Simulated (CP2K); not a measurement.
**H3AsO (arsinous acid): PM6**

Aim: the energy change on altering one bond length of H3AsO (arsinous acid) at PM6, from 2 runs. 

The results are computed with CP2K 2026.2.

4 further runs of the same task are left out: 4 set aside as unsound or not needed.

### Step 1. The system as given

H3AsO: 5 atoms, total charge 0, spin state singlet. As SMILES, `O[AsH2]`. Geometry: a GFN2-xTB relaxation, a rough one for these elements and not checked as a minimum. This is one conformer, not always the lowest.

Bond lengths: O1–As2 1.789 Å, O1–H3 0.957 Å, As2–H4 1.500 Å, As2–H5 1.503 Å. Angles: O1–As2–H4 94.5°, O1–As2–H5 95.2°, As2–O1–H3 111.1°, H4–As2–H5 88.7°.

### Step 2. The energy at PM6

File molecule.xyz:

```xyz
5

O      0.305880    -0.686380     0.781830
As     0.015330     0.189590    -0.750830
H      0.939370    -1.393690     0.659090
H     -1.461500     0.329930    -0.527780
H      0.200910     1.560550    -0.162310
```

File molecule.inp:

```
&GLOBAL
    PROJECT molecule
    RUN_TYPE ENERGY
    PRINT_LEVEL MEDIUM
&END GLOBAL
&FORCE_EVAL
    METHOD QUICKSTEP
    &DFT
        CHARGE 0
        MULTIPLICITY 1
        &QS
            METHOD PM6
            EPS_DEFAULT 1.0E-10
            &SE
                &COULOMB
                    CUTOFF [angstrom] 50
                    RC_RANGE [angstrom] 0
                &END COULOMB
                &EXCHANGE
                    CUTOFF [angstrom] 50
                    RC_RANGE [angstrom] 0
                &END EXCHANGE
            &END SE
        &END QS
        &POISSON
            PERIODIC NONE
            POISSON_SOLVER ANALYTIC
        &END POISSON
        &SCF
            SCF_GUESS ATOMIC
            EPS_SCF 1.0E-06
            MAX_SCF 50
            &OT ON
                MINIMIZER CG
                PRECONDITIONER FULL_SINGLE_INVERSE
            &END OT
            &OUTER_SCF
                EPS_SCF 1.0E-06
                MAX_SCF 5
            &END OUTER_SCF
        &END SCF
        &PRINT
            &MOMENTS
                PERIODIC F
                REFERENCE COM
                MAX_MOMENT 1
            &END MOMENTS
            &MO_CUBES
                NLUMO 1
                NHOMO -1
                WRITE_CUBE F
            &END MO_CUBES
            &HIRSHFELD OFF
            &END HIRSHFELD
        &END PRINT
    &END DFT
    &SUBSYS
        &CELL
            ABC [angstrom] 10.4 11 9.5
            PERIODIC NONE
        &END CELL
        &TOPOLOGY
            COORD_FILE_NAME molecule.xyz
            COORD_FILE_FORMAT XYZ
            &CENTER_COORDINATES
            &END CENTER_COORDINATES
        &END TOPOLOGY
    &END SUBSYS
&END FORCE_EVAL
```

Started as:

```sh
$ OMP_NUM_THREADS=1 cp2k.psmp molecule.inp > molecule.out
```

Standard output:

```text
CP2K| version string:                                       CP2K version 2026.2
[...]
 GLOBAL| Method name                                                        CP2K
[...]
 GLOBAL| Run type                                                         ENERGY
[...]
                             - Atoms:                                          5
[...]
                             - Spherical basis functions:                     16
[...]
 Number of electrons:                                                         14
[...]
     1 OT CG       0.80E-01    0.0     0.49020452       -14.3242637068 -1.43E+01
[...]
     3 OT CG       0.27E+00    0.0     0.00000040       -16.8121527840 -1.97E-11
  *** SCF run converged in     3 steps ***
  Core-core repulsion energy [eV]:                            424.74623010546094
  Core Hamiltonian energy [eV]:                              -765.14437912584515
  Two-electron integral energy [eV]:                         -234.16758768056008
  Electronic energy [eV]:                                    -882.22817296612504
  Total energy [eV]:                                         -457.48194286066422
  Atomic reference energy [eV]:                               456.29271010808793
  Heat of formation [kcal/mol]:                               -27.42436094687388
[...]
 SE_DIPOLE| Moment [Debye]         -0.05943033      -0.86346797       2.42000662
 SE_DIPOLE| Derivative [a.u.]       0.00000000       0.00000000       0.00000000
 *** WARNING in qs_scf_post_se.F:140 :: Printing of MO cube files not ***
 *** implemented for Semi-Empirical method.                           ***
 ENERGY| Total FORCE_EVAL ( QS ) energy [hartree]            -16.812152784006198
[...]
```

It took 1.3 s on 1 thread of Intel Xeon 6975P-C (Granite Rapids), shared host; peak memory 0.19 GiB.

### Step 3. The distorted shape, same level

File molecule.xyz:

```xyz
5

O      1.782695    -0.826719     0.558782
As     1.492145     0.049251    -0.973878
H      2.416185    -1.534029     0.436042
H     -1.461500     0.329930    -0.527780
H      1.677725     1.420211    -0.385358
```

File job.inp:

```
&GLOBAL
   PROJECT_NAME job
   RUN_TYPE ENERGY
   PRINT_LEVEL MEDIUM
&END GLOBAL
&FORCE_EVAL
   METHOD QUICKSTEP
   &DFT
      CHARGE 0
      MULTIPLICITY 1
      &QS
         METHOD PM6
         EPS_DEFAULT 1.0E-10
         &SE
            &COULOMB
               CUTOFF [angstrom] 50
               RC_RANGE [angstrom] 0
            &END COULOMB
            &EXCHANGE
               CUTOFF [angstrom] 50
               RC_RANGE [angstrom] 0
            &END EXCHANGE
         &END SE
      &END QS
      &POISSON
         PERIODIC NONE
         POISSON_SOLVER ANALYTIC
      &END POISSON
      # SCF settings
      &SCF
         SCF_GUESS ATOMIC
         EPS_SCF 1.0E-06
         MAX_SCF 50
         &OT ON
            MINIMIZER CG
            PRECONDITIONER FULL_SINGLE_INVERSE
         &END OT
         &OUTER_SCF
            EPS_SCF 1.0E-06
            MAX_SCF 5
         &END OUTER_SCF
      &END SCF
      &PRINT
         &MOMENTS
            PERIODIC F
            REFERENCE COM
            MAX_MOMENT 1
         &END MOMENTS
         &MO_CUBES
            NLUMO 1
            NHOMO -1
            WRITE_CUBE F
         &END MO_CUBES
         &HIRSHFELD OFF
         &END HIRSHFELD
      &END PRINT
   &END DFT
   # structure
   &SUBSYS
      &CELL
         ABC [angstrom] 11.9 11 9.5
         PERIODIC NONE
      &END CELL
      &TOPOLOGY
         COORD_FILE_NAME molecule.xyz
         COORD_FILE_FORMAT XYZ
         &CENTER_COORDINATES
         &END CENTER_COORDINATES
      &END TOPOLOGY
   &END SUBSYS
&END FORCE_EVAL
```

Started as:

```sh
$ OMP_NUM_THREADS=1 cp2k.psmp -i job.inp > job.out 2>&1
```

Standard output:

```text
CP2K| version string:                                       CP2K version 2026.2
[...]
 GLOBAL| Method name                                                        CP2K
[...]
 GLOBAL| Run type                                                         ENERGY
[...]
 GENERATE| WARNING:: No connections detected for Hydrogen - Atom Nr:         4 !
 GENERATE|  Preliminary Number of Bonds generated:                             0
 GENERATE|  Achieved consistency in connectivity generation.
[...]
                             - Atoms:                                          5
[...]
                             - Spherical basis functions:                     16
[...]
 Number of electrons:                                                         14
[...]
     1 OT CG       0.80E-01    0.0     0.49737814       -14.5697743595 -1.46E+01
[...]
    50 OT CG       0.17E+00    0.0     0.00000092       -16.5169044691 -2.33E-11
  *** SCF run converged in    50 steps ***
  Core-core repulsion energy [eV]:                            396.65246890626770
  Core Hamiltonian energy [eV]:                              -755.57454909529361
  Two-electron integral energy [eV]:                         -181.05149488275094
  Electronic energy [eV]:                                    -846.10029653666902
  Total energy [eV]:                                         -449.44782763040132
  Atomic reference energy [eV]:                               456.29271010808793
  Heat of formation [kcal/mol]:                               157.84675228658799
[...]
 SE_DIPOLE| Moment [Debye]          0.86047951      -0.74967565       1.82711144
 SE_DIPOLE| Derivative [a.u.]       0.00000000       0.00000000       0.00000000
 *** WARNING in qs_scf_post_se.F:140 :: Printing of MO cube files not ***
 *** implemented for Semi-Empirical method.                           ***
 ENERGY| Total FORCE_EVAL ( QS ) energy [hartree]            -16.516904469087176
[...]
```

Run time: 1.4 s. Hardware: 1 thread of Intel Xeon 6975P-C (Granite Rapids), shared host; peak memory 0.19 GiB.

### Step 4. Summary of results

Level: PM6.

| quantity | value |
| --- | --- |
| first shape: total energy | -16.81215 Eh |
| first shape: dipole moment | 2.57 D |
| first shape: heat of formation | -27.4 kcal/mol |
| distorted shape: total energy | -16.51690 Eh |
| distorted shape: dipole moment | 2.15 D |
| distorted shape: heat of formation | 157.8 kcal/mol |
| energy change with the As2–H4 bond stretched from 1.500 to 3.000 Å | 8.034 eV |

What this shows: One bond (distorted shape) is far stretched, which a spin-restricted single reference describes badly. With the As2–H4 bond stretched from 1.500 to 3.000 Å the energy rises by 8.03 eV (775 kJ/mol). The first shape isn't relaxed at this level, so the change isn't measured from a minimum. A restricted reference can't describe the breaking bond well at this length.
